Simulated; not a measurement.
A first try at a single point in a Gaussian basis of C2H10AsBOSi, SMILES C=C[B@@H-]([AsH3+])O[SiH3], using the Python package of the program (0.2.0).

`c2h10asbosi_energy.py`:
```python
'''Electronic structure of the C2H10AsBOSi molecule.'''

from pathlib import Path
import logging
import sys

import dft as az
from ase import Atoms
import numpy as np
import pandas as pd

logging.basicConfig(stream=sys.stdout, format='%(name)s: %(message)s')
logger = logging.getLogger('run')
logger.setLevel(logging.INFO)

atoms = Atoms(['C', 'C', 'B', 'As', 'O', 'Si', 'H', 'H', 'H', 'H', 'H', 'H', 'H', 'H', 'H', 'H'], positions=[
    (-0.8374, 1.6191, -1.4696),
    (0.1099, 0.7971, -1.0115),
    (-0.1791, -0.2413, 0.1531),
    (-1.4907, -1.6643, -0.5299),
    (1.0767, -0.9272, 0.5536),
    (1.9202, 0.0363, 1.7171),
    (-1.8452, 1.5995, -1.0647),
    (-0.6052, 2.3252, -2.2601),
    (1.1099, 0.8543, -1.4302),
    (-0.7171, 0.3092, 1.0707),
    (-1.3514, -2.7566, 0.5803),
    (-0.8689, -2.0082, -1.9229),
    (-2.832, -0.8609, -0.5438),
    (3.1986, -0.6117, 2.0444),
    (1.1192, 0.1553, 2.9455),
    (2.1924, 1.3742, 1.1681),
])
system = az.Crystal.molecule_from_ase(atoms)

base = (
    system.calculation()
    .basis(gaussian='def2-SVP')
    .functional('b3lyp')
    .forces()
    .orbitals()
)
res = base.run(threads=1, pin='off', runs_dir='runs')
r = res.report()

for key in ('converged', 'free_energy_ev', 'reference_energy_ev', 'n_frozen', 'n_occupied', 'n_virtual'):
    logger.info(f'{key:22s} {r[key]}')

field = r['mean_field']
print('<S^2> =', round(abs(field['state']['spin_squared']), 4), ' all-electron relativity setting:', field['relativity'])
print('passes:', field['passes'])
if 'symmetry' in field:
    print('occupied orbitals by irrep:', field['symmetry']['occupied'])

symbols = [site.symbol for site in system.cartesian_sites]
logger.info('forces (eV/A)')
for symbol, f in zip(symbols, r['forces_ev_ang']):
    logger.info(f'  {symbol:2s} {f[0]:9.4f} {f[1]:9.4f} {f[2]:9.4f}')

charges = r['charge_distribution']
table = pd.DataFrame({'atom': symbols, 'mulliken': charges['mulliken_charges_e'], 'lowdin': charges['lowdin_charges_e']})
print(table.round(3).to_string())
print('dipole (e A):', np.round(charges['dipole_moment_e_ang'], 4) + 0.0)

lines = Path(r['orbitals_path']).read_text().splitlines()
field_of = lambda key: [line.split('=')[1].strip() for line in lines if line.startswith(key)]
orbitals = [(27.211386 * float(e), s, float(n)) for e, s, n in zip(field_of('Ene='), field_of('Spin='), field_of('Occup='))]
homo = max(e for e, _, n in orbitals if n > 0.5)
lumo = min(e for e, _, n in orbitals if n < 0.5)
logger.info(f'HOMO {homo:.3f} eV, LUMO {lumo:.3f} eV, gap {lumo - homo:.3f} eV')
```

```console
$ python c2h10asbosi_energy.py
Traceback (most recent call last):
  File "c2h10asbosi_energy.py", line 44, in <module>
    r = res.report()
TypeError: 'dict' object is not callable
```

Find the fault and give the corrected script.

The fault: report is a dict, not a method. Mended:

```diff
--- before
+++ after
@@ -43,3 +43,3 @@
 res = base.run(threads=1, pin='off', runs_dir='runs')
-r = res.report()
+r = res.report
```

After the fix:

```console
$ python c2h10asbosi_energy.py
run: converged              True
run: free_energy_ev         -73666.73770902849
run: reference_energy_ev    -73666.73770902849
run: n_frozen               0
run: n_occupied             [41, 41]
run: n_virtual              [115, 115]
<S^2> = 0.0  all-electron relativity setting: none
passes: {'evaluations': 17, 'products': 12}
occupied orbitals by irrep: [{'A': 41}, {'A': 41}]
run: forces (eV/A)
run:   C     0.5513    0.1332   -0.4592
run:   C    -1.0432   -0.1130    0.0646
run:   B     2.1891    0.2478    0.1984
run:   As    0.9693    0.9021    0.5195
run:   O     0.2392    0.8631    1.2492
run:   Si   -0.8375   -1.3198   -1.2907
run:   H    -0.3686    0.1660    0.0788
run:   H    -0.2520    0.4059   -0.2856
run:   H     0.3976   -0.0153   -0.2421
run:   H    -0.7408    0.0679    0.5882
run:   H    -0.7513    0.1416   -1.1669
run:   H    -1.1212   -0.4227    0.7631
run:   H     0.4977   -1.3095   -0.3628
run:   H     0.3526   -0.2249    0.0434
run:   H    -0.1773    0.0861    0.3804
run:   H     0.0951    0.3916   -0.0783
   atom  mulliken  lowdin
0     C    -0.053  -0.011
1     C    -0.024   0.007
2     B     0.057  -0.767
3    As     0.298   0.600
4     O    -0.466   0.019
5    Si     0.567   0.365
6     H    -0.006  -0.005
7     H    -0.001  -0.010
8     H    -0.002   0.018
9     H    -0.165  -0.031
10    H     0.052   0.035
11    H     0.054   0.039
12    H     0.050   0.035
13    H    -0.123  -0.104
14    H    -0.122  -0.098
15    H    -0.116  -0.093
dipole (e A): [-0.7743 -0.6169 -0.3311]
run: HOMO -6.272 eV, LUMO -2.050 eV, gap 4.222 eV
```

Caveats:
- Total energies depend on the basis set; only differences at equal settings carry meaning.
- The geometry is a force-field or estimated start, not a minimum of this method, and the basis set is short of its limit.
- The Löwdin charges here are taken after orthogonalising the functions within each atom; they differ from plain Löwdin charges, and their signs can be unphysical.
- b3lyp holds the VWN-RPA fit, as in Gaussian; the form of ORCA and Turbomole is b3lyp5.
- Levels such as HOMO and LUMO are orbital energies: with these approximate functionals they aren't the ionisation energy and electron affinity, and their gap isn't the fundamental gap.
- Timing: 14 s on 1 thread of Arm Neoverse V1, with other jobs on the host, peak memory 0.53 GiB.
